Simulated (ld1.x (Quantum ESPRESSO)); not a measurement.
# Pseudopotential generation for Ac: TM, LDA (PW92)

Task: generate the file, and judge it by its errors in other configurations, its logarithmic derivatives, its ghosts and its cutoff.

Program: ld1.x (Quantum ESPRESSO) 7.5. Reference atom: LDA (PW92), scalar-relativistic, spherical and spin-unpolarised. All values are calculated.

## Step 1: The atom and the settings

Typed settings, in words:

- element: actinium (Ac, Z = 89)
- type: norm-conserving Troullier–Martins (Kleinman–Bylander form)
- frozen core: [Rn]
- valence charge: 3
- reference configuration: 6d1 7s2 7p0
- partial waves: 7s (bound): rc 3.10 bohr; 7p (bound, empty): rc 3.40 bohr; 5f channel at 0.05 Ry: rc 3.45 bohr; 6d (bound): rc 4.00 bohr
- local potential: the d channel
- core correction: not asked for

The outer shells as boxes (Hund's rule for the drawing; the calculation is spin-unpolarised):

```
[Rn] core
6d [↑ ][  ][  ][  ][  ]
7s [↑↓]
7p [  ][  ][  ]
```

An earlier all-electron run gives the scale for the radii.

All-electron outer shells of the reference configuration (LDA (PW92), scalar-relativistic, ld1.x):

```tsv
shell	level (eV)	outermost node (bohr)	outermost maximum (bohr)
6p	-20.25	0.95	1.75
7s	-4.09	1.90	3.71
6d	-2.37	1.17	2.65
7p	-1.25	2.40	5.27
5f	-0.12	0.47	1.27
```

## Step 2: Generating the potential

Ac.in reads:

```
 &input
   title='Ac', zed=89., rel=1, dft='PW', iswitch=3,
   config='[Rn] 5f-2 6d1 7s2 7p0',
   nld=4, rlderiv=4.35, eminld=-2.0, emaxld=5.0, deld=0.02
 /
 &inputp
   pseudotype=2, tm=.true., lloc=2,
   nlcc=.false.,
   file_pseudopw='Ac.UPF', file_wfcaegen='ae.wfc', file_wfcncgen='nc.wfc', file_beta='beta', file_chi='chi'
 /
4
7S  1  0   2.00   0.00  3.10  3.10  0.0
7P  2  1   0.00   0.00  3.40  3.40  0.0
5F  4  3  -2.00   0.05  3.45  3.45  0.0
6D  3  2   1.00   0.00  4.00  4.00  0.0
 &test
   configts(1)='6d1 7s2 7p0'
 /
```

Command:

```console
$ ld1.x < Ac.in > Ac.out
```

The output, Ac.out (without the banner and most projector matrices):

```text
     Program LD1 v.7.5
     --------------------------- All-electron run ----------------------------

     Ac
     scalar relativistic calculation

     atomic number is 89.00
     dft =PW   lsd =0 sic =0 latt =0  beta=0.20 tr2=1.0E-14
     Exchange-correlation= PW
                           (   1   4   0   0   0   0   0)
     mesh =1289 r(mesh) = 100.62127 a.u. xmin = -7.00 dx = 0.01250
     1 Ry =  13.60569312 eV, c = 137.03599908

     n l     nl                  e(Ry)          e(Ha)          e(eV)
     1 0     1S 1( 2.00)     -7867.5877     -3933.7939   -107043.9839
     2 0     2S 1( 2.00)     -1452.5056      -726.2528    -19762.3460
     2 1     2P 1( 6.00)     -1219.6417      -609.8209    -16594.0707
     3 0     3S 1( 2.00)      -362.1811      -181.0906     -4927.7254
     3 1     3P 1( 6.00)      -297.0084      -148.5042     -4041.0053
     4 0     4S 1( 2.00)       -89.9269       -44.9634     -1223.5178
     4 1     4P 1( 6.00)       -68.6168       -34.3084      -933.5786
     3 2     3D 1(10.00)      -237.6313      -118.8157     -3233.1389
     5 0     5S 1( 2.00)       -19.3206        -9.6603      -262.8708
     5 1     5P 1( 6.00)       -12.8700        -6.4350      -175.1048
     4 2     4D 1(10.00)       -46.2298       -23.1149      -628.9887
     6 0     6S 1( 2.00)        -3.0009        -1.5005       -40.8297
     5 2     5D 1(10.00)        -5.8932        -2.9466       -80.1805
     4 3     4F 1(14.00)       -22.1270       -11.0635      -301.0525
     6 1     6P 1( 6.00)        -1.4884        -0.7442       -20.2510
     6 2     6D 1( 1.00)        -0.1744        -0.0872        -2.3733
     7 0     7S 1( 2.00)        -0.3003        -0.1501        -4.0856
     7 1     7P 1( 0.00)        -0.0919        -0.0460        -1.2504

     final scf error:  1.9E-15 reached in  36 iterations

     Etot =  -51381.616916 Ry,  -25690.808458 Ha, -699082.511923 eV

     Ekin =   59686.456353 Ry,   29843.228177 Ha,  812075.608740 eV
     Encl = -129474.395451 Ry,  -64737.197726 Ha,-1761588.891798 eV
     Eh   =   19269.979047 Ry,    9634.989523 Ha,  262181.421400 eV
     Exc  =    -863.656865 Ry,    -431.828432 Ha,  -11750.650265 eV

     normalization and overlap integrals

     s(1S/1S) =  1.000000  <r> =   0.0143  <r2> =    0.0003  r(max) =   0.0086
     s(2S/2S) =  1.000000  <r> =   0.0602  <r2> =    0.0043  r(max) =   0.0510
     s(2P/2P) =  1.000000  <r> =   0.0556  <r2> =    0.0038  r(max) =   0.0428
     s(3S/3S) =  1.000000  <r> =   0.1553  <r2> =    0.0276  r(max) =   0.1439
     s(3P/3P) =  1.000000  <r> =   0.1588  <r2> =    0.0293  r(max) =   0.1457
     s(4S/4S) =  1.000000  <r> =   0.3378  <r2> =    0.1288  r(max) =   0.3203
     s(4P/4P) =  1.000000  <r> =   0.3628  <r2> =    0.1494  r(max) =   0.3409
     s(3D/3D) =  1.000000  <r> =   0.1443  <r2> =    0.0243  r(max) =   0.1193
     s(5S/5S) =  1.000000  <r> =   0.7135  <r2> =    0.5691  r(max) =   0.6696
     s(5P/5P) =  1.000000  <r> =   0.8046  <r2> =    0.7268  r(max) =   0.7493
     s(4D/4D) =  1.000000  <r> =   0.3776  <r2> =    0.1641  r(max) =   0.3452
     s(6S/6S) =  1.000000  <r> =   1.5964  <r2> =    2.8477  r(max) =   1.4533
     s(5D/5D) =  1.000000  <r> =   0.9611  <r2> =    1.0507  r(max) =   0.8597
     s(4F/4F) =  1.000000  <r> =   0.3788  <r2> =    0.1688  r(max) =   0.3009
     s(6P/6P) =  1.000000  <r> =   1.9751  <r2> =    4.3960  r(max) =   1.7531
     s(6D/6D) =  1.000000  <r> =   3.5377  <r2> =   14.9125  r(max) =   2.6482
     s(7S/7S) =  1.000000  <r> =   4.3036  <r2> =   20.8909  r(max) =   3.7112
     s(7P/7P) =  1.000000  <r> =   6.2100  <r2> =   43.9486  r(max) =   5.2665

     ------------------------ End of All-electron run ------------------------

     --------------------- Generating NC pseudopotential ---------------------

      Generating local pot.: lloc=2, matching radius rcloc =   4.0000

      Wfc   7S  rcut= 3.115  Using Troullier-Martins method

      Wfc   7P  rcut= 3.358  Using Troullier-Martins method

      Wfc   5F  rcut= 3.443  Using Troullier-Martins method

     ------------------- End of pseudopotential generation -------------------

     [... the all-electron block is printed once more ...]


     Computing logarithmic derivative in   4.33895
     Computing logarithmic derivative in   4.33895
     Computing the partial wave expansion
     R is outside the sphere for l=    0 j= 0.00
     R is outside the sphere for l=    1 j= 0.00
       no projector for channel:   2
     R is outside the sphere for l=    3 j= 0.00

     ---------------------- Testing the pseudopotential ----------------------

     Ac
     scalar relativistic calculation

     atomic number is 89.00   valence charge is  3.00
     dft =PW   lsd =0 sic =0 latt =0  beta=0.20 tr2=1.0E-14
     mesh =1289 r(mesh) = 100.62127 xmin = -7.00 dx = 0.01250

     n l     nl             e AE (Ry)        e PS (Ry)    De AE-PS (Ry)
     3 2     6D   1( 1.00)       -0.17443       -0.17443        0.00000
     1 0     7S   1( 2.00)       -0.30028       -0.30028       -0.00000
     2 1     7P   1( 0.00)       -0.09191       -0.09190       -0.00000

     eps = 5.3E-15  iter = 12

     Etot =  -51381.616916 Ry,  -25690.808458 Ha, -699082.511923 eV
     Etotps =    -2.518709 Ry,      -1.259355 Ha,     -34.268788 eV

     Ekin =       1.329058 Ry,       0.664529 Ha,      18.082755 eV
     Encl =      -5.521525 Ry,      -2.760763 Ha,     -75.124175 eV
     Ehrt =       1.997377 Ry,       0.998688 Ha,      27.175696 eV
     Ecxc =      -0.846495 Ry,      -0.423248 Ha,     -11.517155 eV
     Epseu=       0.522876 Ry,       0.261438 Ha,       7.114091 eV

     ---------------------- End of pseudopotential test ----------------------
```

Wall time 4.2 s (1 thread of Neoverse-V1, shared host). This counts the later configuration tests of the new file too.

Partial waves on a coarse radial grid (AE all-electron, PS pseudo):

| r (bohr) | 7s AE | 7s PS |
| --- | --- | --- |
| 0.200 | -0.0610 | 0.0249 |
| 0.400 | 0.0359 | 0.0491 |
| 0.600 | 0.1712 | 0.0718 |
| 0.800 | 0.0126 | 0.0927 |
| 1.000 | -0.1767 | 0.1117 |
| 1.200 | -0.2686 | 0.1294 |
| 1.400 | -0.2576 | 0.1473 |
| 1.600 | -0.1768 | 0.1674 |
| 1.800 | -0.0611 | 0.1925 |
| 2.000 | 0.0641 | 0.2256 |
| 2.200 | 0.1830 | 0.2688 |
| 2.400 | 0.2873 | 0.3225 |
| 2.600 | 0.3735 | 0.3830 |
| 2.800 | 0.4411 | 0.4422 |
| 3.000 | 0.4914 | 0.4914 |
| 3.200 | 0.5259 | 0.5259 |
| 3.400 | 0.5472 | 0.5472 |
| 3.600 | 0.5572 | 0.5572 |
| 3.800 | 0.5580 | 0.5580 |
| 4.000 | 0.5514 | 0.5514 |
| 4.200 | 0.5389 | 0.5389 |
| 4.400 | 0.5219 | 0.5219 |
| 4.600 | 0.5016 | 0.5016 |
| 4.800 | 0.4789 | 0.4789 |
| 5.000 | 0.4545 | 0.4545 |
| 5.200 | 0.4292 | 0.4292 |

## Step 3: Testing the new file in other configurations

Ac.test.in reads:

```
 &input
   title='Ac', zed=89., rel=1, dft='PW', iswitch=2,
   config='[Rn] 5f-2 6d1 7s2 7p0'
 /
 &test
   file_pseudo='Ac.UPF', nconf=10,
   configts(1)='6d1 7s2 7p0',
   configts(2)='6d1 7s1 7p0',
   configts(3)='6d1 7s0 7p0',
   configts(4)='6d1 7s1.5 7p0',
   configts(5)='6d0 7s2 7p1',
   configts(6)='6d2 7s0 7p0',
   configts(7)='6d2 7s1 7p0',
   configts(8)='6d1 7s1 7p1',
   configts(9)='6d1 7s2 7p0', lsdts(9)=1,
   configts(10)='6d1 7s1 7p0', lsdts(10)=1
 /
```

Command:

```console
$ ld1.x < Ac.test.in > Ac.test.out
```

Ac.test.out, the pseudopotential blocks, each with the warnings that came before it:

```text
     ---------------------- Testing the pseudopotential ----------------------

     Ac
     scalar relativistic calculation

     atomic number is 89.00   valence charge is  3.00
     dft =PW   lsd =0 sic =0 latt =0  beta=0.20 tr2=1.0E-14
     mesh =1289 r(mesh) = 100.62127 xmin = -7.00 dx = 0.01250

     n l     nl             e AE (Ry)        e PS (Ry)    De AE-PS (Ry)
     3 2     6D   1( 1.00)       -0.17443       -0.17443        0.00000
     1 0     7S   1( 2.00)       -0.30028       -0.30028       -0.00000
     2 1     7P   1( 0.00)       -0.09191       -0.09190       -0.00000

     eps = 5.4E-15  iter = 12

     Etot =  -51381.616916 Ry,  -25690.808458 Ha, -699082.511923 eV
     Etotps =    -2.518709 Ry,      -1.259355 Ha,     -34.268788 eV

     Ekin =       1.329058 Ry,       0.664529 Ha,      18.082755 eV
     Encl =      -5.521525 Ry,      -2.760763 Ha,     -75.124175 eV
     Ehrt =       1.997377 Ry,       0.998688 Ha,      27.175696 eV
     Ecxc =      -0.846495 Ry,      -0.423248 Ha,     -11.517155 eV
     Epseu=       0.522876 Ry,       0.261438 Ha,       7.114091 eV

     ---------------------- End of pseudopotential test ----------------------

     ---------------------- Testing the pseudopotential ----------------------

     Ac
     [...]
     n l     nl             e AE (Ry)        e PS (Ry)    De AE-PS (Ry)
     3 2     6D   1( 1.00)       -0.56140       -0.56177        0.00036
     1 0     7S   1( 1.00)       -0.65580       -0.65325       -0.00255
     2 1     7P   1( 0.00)       -0.38832       -0.40611        0.01778  !

     eps = 2.9E-16  iter =  9

     Etot =  -51381.142597 Ry,  -25690.571299 Ha, -699076.058489 eV
     Etotps =    -2.045010 Ry,      -1.022505 Ha,     -27.823779 eV
     dEtot_ae =       0.474319 Ry
     dEtot_ps =       0.473699 Ry,   Delta E=       0.000619 Ry

     [...]
     ---------------------- End of pseudopotential test ----------------------

     Warning: n=1, l=0 expected 0 nodes, found 1
     Warning: n=2, l=1 expected 0 nodes, found 1
     ---------------------- Testing the pseudopotential ----------------------

     Ac
     [...]
     n l     nl             e AE (Ry)        e PS (Ry)    De AE-PS (Ry)
     3 2     6D   1( 1.00)       -0.99631       -0.98295       -0.01336  !
     1 0     7S   1( 0.00)       -1.04003       -1.04790        0.00787  !
     2 1     7P   1( 0.00)       -0.71157       -0.87747        0.16590  !

     eps = 1.3E-16  iter =  7

     Etot =  -51380.295789 Ry,  -25690.147895 Ha, -699064.537077 eV
     Etotps =    -1.207507 Ry,      -0.603753 Ha,     -16.428966 eV
     dEtot_ae =       1.321127 Ry
     dEtot_ps =       1.311203 Ry,   Delta E=       0.009924 Ry

     [...]
     ---------------------- End of pseudopotential test ----------------------

     ---------------------- Testing the pseudopotential ----------------------

     Ac
     [...]
     n l     nl             e AE (Ry)        e PS (Ry)    De AE-PS (Ry)
     3 2     6D   1( 1.00)       -0.36043       -0.36133        0.00090
     1 0     7S   1( 1.50)       -0.47265       -0.47216       -0.00049
     2 1     7P   1( 0.00)       -0.23426       -0.23539        0.00113

     eps = 1.0E-16  iter = 10

     Etot =  -51381.424253 Ry,  -25690.712126 Ha, -699079.890608 eV
     Etotps =    -2.326079 Ry,      -1.163039 Ha,     -31.647917 eV
     dEtot_ae =       0.192663 Ry
     dEtot_ps =       0.192630 Ry,   Delta E=       0.000033 Ry

     [...]
     ---------------------- End of pseudopotential test ----------------------

     ---------------------- Testing the pseudopotential ----------------------

     Ac
     [...]
     n l     nl             e AE (Ry)        e PS (Ry)    De AE-PS (Ry)
     3 2     6D   1( 0.00)       -0.28501       -0.21763       -0.06738  !
     1 0     7S   1( 2.00)       -0.38330       -0.34549       -0.03781  !
     2 1     7P   1( 1.00)       -0.14668       -0.14034       -0.00634  !

     eps = 4.5E-15  iter = 23

     Etot =  -51381.507485 Ry,  -25690.753743 Ha, -699081.023041 eV
     Etotps =    -2.431373 Ry,      -1.215686 Ha,     -33.080508 eV
     dEtot_ae =       0.109431 Ry
     dEtot_ps =       0.087337 Ry,   Delta E=       0.022094 Ry

     [...]
     ---------------------- End of pseudopotential test ----------------------

     ---------------------- Testing the pseudopotential ----------------------

     Ac
     [...]
     n l     nl             e AE (Ry)        e PS (Ry)    De AE-PS (Ry)
     3 2     6D   1( 2.00)       -0.50926       -0.50996        0.00069
     1 0     7S   1( 0.00)       -0.61628       -0.60890       -0.00738  !
     2 1     7P   1( 0.00)       -0.36043       -0.35479       -0.00564  !

     eps = 9.5E-16  iter =  7

     Etot =  -51381.041925 Ry,  -25690.520963 Ha, -699074.688774 eV
     Etotps =    -1.949917 Ry,      -0.974959 Ha,     -26.529979 eV
     dEtot_ae =       0.574991 Ry
     dEtot_ps =       0.568792 Ry,   Delta E=       0.006199 Ry

     [...]
     ---------------------- End of pseudopotential test ----------------------

     ---------------------- Testing the pseudopotential ----------------------

     Ac
     [...]
     n l     nl             e AE (Ry)        e PS (Ry)    De AE-PS (Ry)
     3 2     6D   1( 2.00)       -0.14497       -0.14514        0.00017
     1 0     7S   1( 1.00)       -0.28013       -0.27687       -0.00326
     2 1     7P   1( 0.00)       -0.08409       -0.08249       -0.00160

     eps = 8.3E-15  iter = 11

     Etot =  -51381.486399 Ry,  -25690.743200 Ha, -699080.736154 eV
     Etotps =    -2.389870 Ry,      -1.194935 Ha,     -32.515844 eV
     dEtot_ae =       0.130517 Ry
     dEtot_ps =       0.128839 Ry,   Delta E=       0.001678 Ry

     [...]
     ---------------------- End of pseudopotential test ----------------------

     ---------------------- Testing the pseudopotential ----------------------

     Ac
     [...]
     n l     nl             e AE (Ry)        e PS (Ry)    De AE-PS (Ry)
     3 2     6D   1( 1.00)       -0.24535       -0.22299       -0.02236  !
     1 0     7S   1( 1.00)       -0.35751       -0.34272       -0.01480  !
     2 1     7P   1( 1.00)       -0.13569       -0.13320       -0.00249

     eps = 2.7E-15  iter = 27

     Etot =  -51381.402286 Ry,  -25690.701143 Ha, -699079.591735 eV
     Etotps =    -2.307994 Ry,      -1.153997 Ha,     -31.401860 eV
     dEtot_ae =       0.214630 Ry
     dEtot_ps =       0.210715 Ry,   Delta E=       0.003914 Ry

     [...]
     ---------------------- End of pseudopotential test ----------------------

     ---------------------- Testing the pseudopotential ----------------------

     Ac
     [...]
     n l     nl             e AE (Ry)        e PS (Ry)    De AE-PS (Ry)
     3 2     6D   1( 1.00)       -0.18601       -0.19661        0.01060  !
     1 0     7S   1( 1.00)       -0.31056       -0.31403        0.00347
     2 1     7P   1( 0.00)       -0.09697       -0.09697       -0.00001
     3 2     6D   2( 0.00)       -0.15932       -0.13801       -0.02131  !
     1 0     7S   2( 1.00)       -0.28703       -0.27771       -0.00932  !
     2 1     7P   2( 0.00)       -0.08518       -0.08355       -0.00163

     eps = 4.7E-15  iter = 21

     Etot =  -51381.623568 Ry,  -25690.811784 Ha, -699082.602430 eV
     Etotps =    -2.533357 Ry,      -1.266678 Ha,     -34.468075 eV
     dEtot_ae =      -0.006652 Ry
     dEtot_ps =      -0.014647 Ry,   Delta E=       0.007995 Ry

     [...]
     ---------------------- End of pseudopotential test ----------------------

     ---------------------- Testing the pseudopotential ----------------------

     Ac
     [...]
     n l     nl             e AE (Ry)        e PS (Ry)    De AE-PS (Ry)
     3 2     6D   1( 1.00)       -0.58604       -0.60255        0.01651  !
     1 0     7S   1( 1.00)       -0.68253       -0.68547        0.00293
     2 1     7P   1( 0.00)       -0.40650       -0.43341        0.02691  !
     3 2     6D   2( 0.00)       -0.52141       -0.41842       -0.10299  !
     1 0     7S   2( 0.00)       -0.61000       -0.54136       -0.06865  !
     2 1     7P   2( 0.00)       -0.35300       -0.32136       -0.03164  !

     eps = 1.3E-15  iter = 14

     Etot =  -51381.175788 Ry,  -25690.587894 Ha, -699076.510064 eV
     Etotps =    -2.103513 Ry,      -1.051757 Ha,     -28.619759 eV
     dEtot_ae =       0.441128 Ry
     dEtot_ps =       0.415196 Ry,   Delta E=       0.025932 Ry

     [...]
     ---------------------- End of pseudopotential test ----------------------
```

Excitation and ionisation energies from 6d1 7s2 7p0, with the error of the potential. Spin-polarised rows fill open shells by Hund's rule and count from the unpolarised reference. A star marks tests that logged a warning. The frozen-core shift comes from a second all-electron run, not shown, with the core orbitals held at their reference shape; it is that run's ΔE less the relaxed one.

```csv
valence configuration,charge,ΔE all-electron (eV),error AE − PS (meV),frozen-core shift (meV)
6d1 7s1 7p0,+1,6.453,+8.4,+11
6d1 7s0 7p0 *,+2,17.975,+135,+81
6d1 7s1.5 7p0,+0.5,2.621,+0.4,+2.1
6d0 7s2 7p1,0,1.489,+301,+32
6d2 7s0 7p0,+1,7.823,+84,+8.7
6d2 7s1 7p0,0,1.776,+23,+11
6d1 7s1 7p1,0,2.920,+53,+5.0
6d1 7s2 7p0 (spin-polarised),0,-0.091,+109,+1.4
6d1 7s1 7p0 (spin-polarised),+1,6.002,+353,+20
```

## Step 4: Does it scatter like the atom?

Taken from the files of the generation run. The phase is arctan(r·u′/u) with u = r·R, unwrapped, with energies in Ry. A pole is an energy at which the radial function vanishes at the test radius. The pseudo phase is shifted by a multiple of π to meet the all-electron one at the reference energy. Levels narrower than the energy grid can be missing from the poles. The last column is the largest difference on the grid between −1 and +1 Ry.

| channel | radius (bohr) | reference (Ry) | poles AE | poles PS | window around the reference with phases within 0.05 rad (Ry) | largest difference near zero (rad) |
| --- | --- | --- | --- | --- | --- | --- |
| s | 4.34 | -0.30 | 0.40, 3.84 | -0.54, 0.44, 3.16 | -0.4 to 1.8 | 3.117 |
| p | 4.34 | -0.09 | -1.46, 1.23, 4.98 | 0.04, 1.95 | -1.3 to 0.0 | 3.017 |
| d | 4.34 | -0.17 | 0.10, 2.66 | 0.10, 2.52 | below 1.0 | 0.026 |
| f | 4.34 | 0.05 | 0.05, 1.84, 4.88 | 0.05, 2.06 | below 0.6 | 0.239 |

Phases (rad) along the scan:

| E (Ry) | s AE | s PS | p AE | p PS |
| --- | --- | --- | --- | --- |
| -2.00 | 1.381 | 4.520 | 1.380 | -1.751 |
| -1.52 | 1.337 | 4.475 | 0.690 | -1.783 |
| -1.04 | 1.242 | 4.373 | -1.804 | -1.837 |
| -0.56 | 0.794 | 2.959 | -1.928 | -1.956 |
| -0.08 | -1.274 | -1.266 | -2.444 | -2.445 |
| 0.40 | -1.571 | -1.559 | -4.292 | -7.118 |
| 0.88 | -1.690 | -1.675 | -4.626 | -7.643 |
| 1.36 | -1.849 | -1.824 | -4.736 | -7.777 |
| 1.84 | -2.659 | -2.721 | -4.821 | -7.843 |
| 2.32 | -4.354 | -4.456 | -4.954 | -7.888 |
| 2.80 | -4.579 | -4.646 | -5.619 | -7.930 |
| 3.28 | -4.659 | -4.731 | -7.478 | -7.982 |
| 3.76 | -4.706 | -4.822 | -7.713 | -8.070 |
| 4.24 | -4.744 | -5.129 | -7.791 | -8.331 |
| 4.72 | -4.785 | -7.476 | -7.835 | -9.999 |

## Step 5: Plane-wave convergence, by spherical Bessel functions

A separate test, outside the generator: the pseudo-atom's Hamiltonian at the reference potential is diagonalised in spherical Bessel functions j_l(qr) that vanish at 20 bohr, with q² up to the cutoff.

All-electron valence levels (Ry): 7s -0.3003, 7p -0.0919, 6d -0.1744. The lowest levels of each channel (Ry) by cutoff; the last column sums, over occupied levels, occupation times the distance from the level at 400 Ry. A positive value at high cutoff is not a bound level.

| cutoff (Ry) | s #1 | s #2 | p #1 | f #1 | d #1 | Σ f·Δε (mRy) |
| --- | --- | --- | --- | --- | --- | --- |
| 8 | -0.5461 | -0.2990 | -0.0800 | 0.0902 | -0.1738 | 3.2 |
| 10 | -0.5475 | -0.2991 | -0.0819 | 0.0901 | -0.1744 | 2.5 |
| 12 | -0.5491 | -0.2995 | -0.0840 | 0.0898 | -0.1744 | 1.7 |
| 15 | -0.5516 | -0.2999 | -0.0867 | 0.0889 | -0.1744 | 0.7 |
| 18 | -0.5526 | -0.3001 | -0.0884 | 0.0855 | -0.1744 | 0.4 |
| 21 | -0.5526 | -0.3001 | -0.0901 | 0.0560 | -0.1744 | 0.3 |
| 400 | -0.5530 | -0.3003 | -0.0918 | -0.0083 | -0.1744 | 0.0 |

The sum stays within 10 mRy from 8 Ry and within 1 mRy from 15 Ry. The sum leaves out empty levels, which can need more. Ghost test: ghost state, bound below the all-electron valence or empty levels of the same l: s at -7.5 eV.

## Step 6: Outcome

| quantity | value |
| --- | --- |
| cutoffs for 10 and 1 mRy, occupied levels | 8 Ry and 15 Ry |
| bound ghosts | s at -7.52 eV |
| largest test error (AE − PS), unpolarised tests | +301 meV, for 6d0 7s2 7p1 |
| largest phase difference near zero energy, channels read | 3.117 rad |

In words: A bound ghost (s) makes it unfit for use: electrons can fall into a state that the atom doesn't have. The worst unpolarised test, 6d0 7s2 7p1, is off by 301 meV on 1.5 eV; by total energies transferability rates as poor. Freezing the core alone would shift it much less, so the error comes from the pseudisation. It counts as soft on the atom at that tolerance, with 8 Ry needed at the looser tolerance. The slowest occupied level is 7s: taken alone it needs 12 Ry to come within 1 mRy, against 8 Ry for 6d. That counts occupied waves only; other projectors can need more. Of the channels read, s scatters worst near zero energy, by up to 3.12 rad. A step near π is an extra or missing state, not a misfit of shape. The pseudo curves have poles with no partner nearby in the atom's: s at -0.54 Ry, p at 0.04 Ry. At positive energy that is a spurious or a displaced resonance. These are tests on the free atom; a crystal test is still owed.
